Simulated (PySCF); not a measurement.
# C₅H₁₁AsO: a tour of settings, part 2 of 3

PySCF 2.14.0. Atoms count from 0.

## 4. J couplings: HSE06/def2-SVP in methanol

Job settings and geometry (Å):

```
{"job": {"kind": "j", "xc": "HSE06", "basis": "def2-SVP", "solvent": "methanol", "scf": {"damp": 0.3, "conv": 1e-06}}, "charge": 0, "multiplicity": 1}
C      2.584146     0.162486    -0.005164
O      1.511694    -0.691918     0.290393
C      0.277290    -0.325482    -0.294208
C     -0.400413     0.871642     0.384264
C     -1.790812     0.990788    -0.214440
As    -2.529651    -0.853372    -0.240245
C     -0.661492    -1.527416    -0.182016
H      3.477098    -0.315355     0.394685
H      2.698319     0.296500    -1.088599
H      2.467290     1.147870     0.460597
H      0.439514    -0.075185    -1.358480
H     -0.460820     0.663566     1.456003
H      0.177906     1.787765     0.241995
H     -1.727471     1.359692    -1.243053
H     -2.423558     1.681017     0.346652
H     -2.720929    -0.892297     1.259730
H     -0.464332    -2.032995     0.764339
H     -0.462536    -2.240988    -0.984110
```

Method: HSE06/def2-SVP indirect spin-spin coupling, non-relativistic, IEF-PCM methanol.

Standard output:

```text
damping 0.30 in the first 6 cycles
final grid: 139416 points
cycle   1  E = -2507.1146853077  dE = -6.665e-02  |g| = 5.876e-01  |ddm| = 4.315e+00
cycle   2  E = -2507.1534691006  dE = -3.878e-02  |g| = 4.029e-01  |ddm| = 1.059e+00
cycle   3  E = -2507.1686291424  dE = -1.516e-02  |g| = 3.026e-01  |ddm| = 7.348e-01
cycle   4  E = -2507.1763661439  dE = -7.737e-03  |g| = 2.311e-01  |ddm| = 5.450e-01
cycle   5  E = -2507.1806812280  dE = -4.315e-03  |g| = 1.787e-01  |ddm| = 4.193e-01
cycle   6  E = -2507.1722136483  dE =  8.468e-03  |g| = 2.771e-01  |ddm| = 4.697e-01
cycle   7  E = -2507.1532942952  dE =  1.892e-02  |g| = 4.248e-01  |ddm| = 6.890e-01
cycle   8  E = -2507.1867044911  dE = -3.341e-02  |g| = 9.776e-03  |ddm| = 3.927e-01
cycle   9  E = -2507.1867242033  dE = -1.971e-05  |g| = 5.047e-03  |ddm| = 1.506e-02
cycle  10  E = -2507.1867304211  dE = -6.218e-06  |g| = 4.965e-04  |ddm| = 5.411e-03
cycle  11  E = -2507.1867304626  dE = -4.148e-08  |g| = 1.049e-04  |ddm| = 6.018e-04
converged SCF energy = -2507.1867304626

Indirect spin-spin couplings (Hz)
  i      j    bonds     total        FC       PSO       DSO        SD
  0 C    1 O    1     19.409    20.341    -0.807    -0.125         -
  0 C    2 C    2     -3.239    -2.980    -0.260     0.001         -
  0 C    3 C    3      0.239     0.229    -0.010     0.019         -
  0 C    6 C    3      7.058     7.067     0.051    -0.060         -
  0 C    7 H    1    196.395   195.524     0.094     0.778         -
  0 C    8 H    1    179.141   178.196     0.119     0.825         -
  0 C    9 H    1    182.452   181.517     0.106     0.829         -
  0 C   10 H    3      3.286     3.184    -0.040     0.142         -
  0 C   12 H    4      0.354     0.267    -0.148     0.235         -
  0 C   16 H    4     -0.168    -0.116     0.219    -0.271         -
  0 C   17 H    4     -0.393    -0.350     0.168    -0.211         -
  1 O    2 C    1     18.539    18.979    -0.264    -0.176         -
  1 O    3 C    2     -4.933    -5.224     0.316    -0.024         -
  1 O    4 C    3     -3.537    -3.689     0.129     0.022         -
  1 O    6 C    2    -15.592   -15.684     0.141    -0.049         -
  1 O    7 H    2    -12.422   -11.733    -0.741     0.053         -
  1 O    8 H    2     -2.794    -2.191    -0.713     0.111         -
  1 O    9 H    2     -3.663    -3.147    -0.625     0.109         -
  1 O   10 H    2     -2.187    -1.709    -0.490     0.011         -
  1 O   11 H    3     -1.638    -1.559     0.029    -0.108         -
  1 O   12 H    3      0.059     0.118    -0.055    -0.004         -
  1 O   13 H    4      0.232     0.170    -0.052     0.114         -
  1 O   14 H    4     -0.170    -0.250    -0.077     0.158         -
  1 O   15 H    4      0.464     0.458    -0.046     0.052         -
  1 O   16 H    3     -6.973    -6.699    -0.050    -0.223         -
  1 O   17 H    3      0.142     0.223    -0.045    -0.035         -
  2 C    3 C    1     87.170    87.625    -0.791     0.335         -
  2 C    4 C    2      6.053     6.037    -0.105     0.121         -
  2 C    6 C    1     90.566    90.953    -0.751     0.364         -
  2 C    7 H    3     12.251    12.437     0.303    -0.489         -
  2 C    8 H    3      3.626     3.560    -0.095     0.162         -
  2 C    9 H    3      0.358     0.366    -0.053     0.045         -
  2 C   10 H    1    172.836   171.623    -0.268     1.482         -
  2 C   11 H    2     -9.321    -9.425    -0.146     0.249         -
  2 C   12 H    2     -5.479    -5.521    -0.106     0.148         -
  2 C   13 H    3      1.008     0.823    -0.073     0.259         -
  2 C   14 H    3     13.347    13.349     0.285    -0.287         -
  2 C   15 H    3     -0.133     0.020    -0.010    -0.142         -
  2 C   16 H    2     -9.041    -9.242    -0.050     0.251         -
  2 C   17 H    2     -6.522    -6.617    -0.118     0.212         -
  3 C    4 C    1     81.026    81.333    -0.618     0.311         -
  3 C    6 C    2      4.759     4.876    -0.212     0.096         -
  3 C    7 H    4     -0.444    -0.392     0.210    -0.262         -
  3 C    8 H    4      0.649     0.608     0.076    -0.035         -
  3 C    9 H    4      0.153    -0.043    -0.134     0.330         -
  3 C   10 H    2     -2.820    -2.917    -0.074     0.171         -
  3 C   11 H    1    159.032   157.289     0.531     1.212         -
  3 C   12 H    1    170.767   169.065     0.585     1.117         -
  3 C   13 H    2     -6.544    -6.712     0.062     0.105         -
  3 C   14 H    2     -5.214    -5.368     0.106     0.048         -
  3 C   15 H    3      1.309     1.224    -0.082     0.167         -
  3 C   16 H    3      0.159     0.108    -0.008     0.059         -
  3 C   17 H    3      7.372     7.466     0.240    -0.334         -
  4 C    6 C    2      0.211     0.136     0.032     0.043         -
  4 C   10 H    3      0.699     0.481    -0.067     0.286         -
  4 C   11 H    2     -7.725    -7.943     0.060     0.158         -
  4 C   12 H    2     -5.781    -6.036     0.184     0.071         -
  4 C   13 H    1    165.708   163.737     0.707     1.265         -
  4 C   14 H    1    182.201   180.336     0.648     1.217         -
  4 C   15 H    2     -5.495    -5.533     0.042    -0.004         -
  4 C   16 H    3      1.145     1.242     0.175    -0.272         -
  4 C   17 H    3      2.264     2.430     0.182    -0.348         -
  6 C    7 H    4     -0.210    -0.216     0.226    -0.219         -
  6 C    8 H    4     -0.218    -0.265     0.163    -0.115         -
  6 C    9 H    4     -0.281    -0.276     0.220    -0.225         -
  6 C   10 H    2     -4.660    -4.827    -0.062     0.230         -
  6 C   11 H    3      3.005     2.811    -0.065     0.259         -
  6 C   12 H    3     11.167    11.218     0.268    -0.320         -
  6 C   13 H    3     -0.420    -0.429     0.113    -0.105         -
  6 C   14 H    3      3.618     3.820     0.243    -0.445         -
  6 C   15 H    2     -5.242    -5.224     0.007    -0.024         -
  6 C   16 H    1    167.585   165.640     0.588     1.357         -
  6 C   17 H    1    179.026   177.088     0.641     1.297         -
  7 H    8 H    2    -12.199   -11.617     1.879    -2.461         -
  7 H    9 H    2    -11.529   -10.976     1.876    -2.428         -
  7 H   10 H    4     -0.803    -0.362     1.089    -1.530         -
  7 H   12 H    5     -0.267    -0.024     0.667    -0.910         -
  7 H   13 H    6     -0.221     0.001     0.671    -0.893         -
  7 H   14 H    6     -0.223     0.054     0.711    -0.987         -
  7 H   15 H    6     -0.236    -0.001     0.480    -0.715         -
  7 H   16 H    5     -0.161    -0.063     0.508    -0.605         -
  7 H   17 H    5     -0.157    -0.008     0.582    -0.731         -
  8 H    9 H    2     -9.515    -9.041     1.752    -2.227         -
  8 H   10 H    4      0.899     0.055    -1.466     2.310         -
  8 H   11 H    5     -0.299    -0.031     0.863    -1.131         -
  8 H   12 H    5      0.188    -0.009    -0.239     0.436         -
  8 H   14 H    6     -0.194    -0.000     0.588    -0.782         -
  8 H   15 H    6     -0.436     0.025     0.564    -1.025         -
  8 H   16 H    5     -0.349    -0.106     0.835    -1.077         -
  9 H   10 H    4      0.466     0.463     0.262    -0.258         -
  9 H   11 H    5      0.334     0.018    -0.387     0.704         -
  9 H   12 H    5      0.593    -0.258    -1.767     2.618         -
  9 H   15 H    6     -0.150     0.001     0.342    -0.493         -
  9 H   16 H    5     -0.210    -0.027     0.692    -0.874         -
  9 H   17 H    5     -0.266     0.029     0.913    -1.208         -
 10 H   11 H    3      7.383     7.978     1.649    -2.244         -
 10 H   12 H    3      3.202     2.822    -0.087     0.468         -
 10 H   13 H    4      0.727    -0.241    -1.034     2.002         -
 10 H   14 H    4     -0.810    -0.483     1.009    -1.336         -
 10 H   15 H    4     -1.675    -0.302     0.866    -2.239         -
 10 H   16 H    3      7.015     7.516     1.566    -2.067         -
 10 H   17 H    3      6.336     5.595    -0.352     1.093         -
 11 H   12 H    2    -11.874   -11.934     1.516    -1.456         -
 11 H   13 H    3      9.616    10.154     1.721    -2.259         -
 11 H   14 H    3      4.222     3.711     0.069     0.442         -
 11 H   15 H    4      1.161    -0.301    -0.973     2.435         -
 11 H   16 H    4      0.556    -0.208    -0.672     1.435         -
 11 H   17 H    4     -0.783    -0.331     1.153    -1.606         -
 12 H   13 H    3      3.796     3.341     0.042     0.414         -
 12 H   14 H    3      1.317     1.146     0.459    -0.288         -
 12 H   15 H    4     -0.684    -0.322     0.801    -1.163         -
 12 H   16 H    4     -0.796    -0.432     1.089    -1.454         -
 13 H   14 H    2    -13.004   -13.513     1.803    -1.294         -
 13 H   15 H    3      7.343     9.470     1.117    -3.244         -
 13 H   16 H    4     -1.200    -0.340     1.094    -1.955         -
 13 H   17 H    4     -0.519    -0.175     0.438    -0.781         -
 14 H   15 H    3      4.440     3.718    -0.180     0.902         -
 14 H   16 H    4     -0.288     0.461     0.801    -1.551         -
 14 H   17 H    4     -1.536    -0.399     1.135    -2.272         -
 15 H   16 H    3     10.208     8.908    -0.620     1.919         -
 15 H   17 H    3      3.721     5.438     0.932    -2.649         -
 16 H   17 H    2    -12.857   -13.478     1.665    -1.045         -
```

Wall time 46 s (1 thread of Arm Neoverse V2, shared host); peak memory 1.1 GiB.

The basis is not made for couplings: without tight functions at the nuclei these values are rough.

Couplings of 1 Hz or more over one to four bonds, nine at most for each number, with means over like pairs (isotopes 13C, 1H, 17O):

```tsv
pair	bonds	J (Hz)	Fermi contact (Hz)	dihedral (°)
C0–H7	1	186.0	185.1	–
C4–H14	1	182.2	180.3	–
C6–H17	1	179.0	177.1	–
C2–H10	1	172.8	171.6	–
C3–H12	1	170.8	169.1	–
C6–H16	1	167.6	165.6	–
C4–H13	1	165.7	163.7	–
C3–H11	1	159.0	157.3	–
C2–C6	1	90.6	91.0	–
O1–C6	2	-15.6	-15.7	–
H13–H14	2	-13.0	-13.5	–
H16–H17	2	-12.9	-13.5	–
H11–H12	2	-11.9	-11.9	–
H7–H8	2	-11.1	-10.5	–
C2–H11	2	-9.3	-9.4	–
C2–H16	2	-9.0	-9.2	–
C4–H11	2	-7.7	-7.9	–
C3–H13	2	-6.5	-6.7	–
C2–H14	3	13.3	13.3	168
C6–H12	3	11.2	11.2	-174
H15–H16	3	10.2	8.9	20
H11–H13	3	9.6	10.2	171
H10–H11	3	7.4	8.0	-174
C3–H17	3	7.4	7.5	155
H13–H15	3	7.3	9.5	-169
C0–C6	3	7.1	7.1	165
H10–H16	3	7.0	7.5	155
H10–H15	4	-1.7	-0.3	–
H14–H17	4	-1.5	-0.4	–
H13–H16	4	-1.2	-0.3	–
H11–H15	4	1.2	-0.3	–
```

The spin-dipole term was not solved, so all couplings lack that part.

The response was solved for the nuclei of C, H alone, so couplings that need other nuclei can be missing.

Quadrupole couplings from the field gradients of the same density:

```tsv
atom	isotope	eQq/h (MHz)	η
As5	75As	-174.4	0.07
O1	17O	-11.1	0.99
```

Joined with the shifts from before (PBE0/pcSseg-1, unscaled), the couplings predict the line list below for 500 MHz. Couplings to quadrupolar nuclei are left out.

1H NMR δ 3.61 (m, 1H), 3.58 (s, 3H), 3.43 (m, 1H), 2.60 (m, 1H), 2.04 (m, 1H), 1.99 (m, 1H), 1.91 (m, 1H), 1.31 (m, 1H), 1.30 (m, 1H).

[end of part 2 of 3]
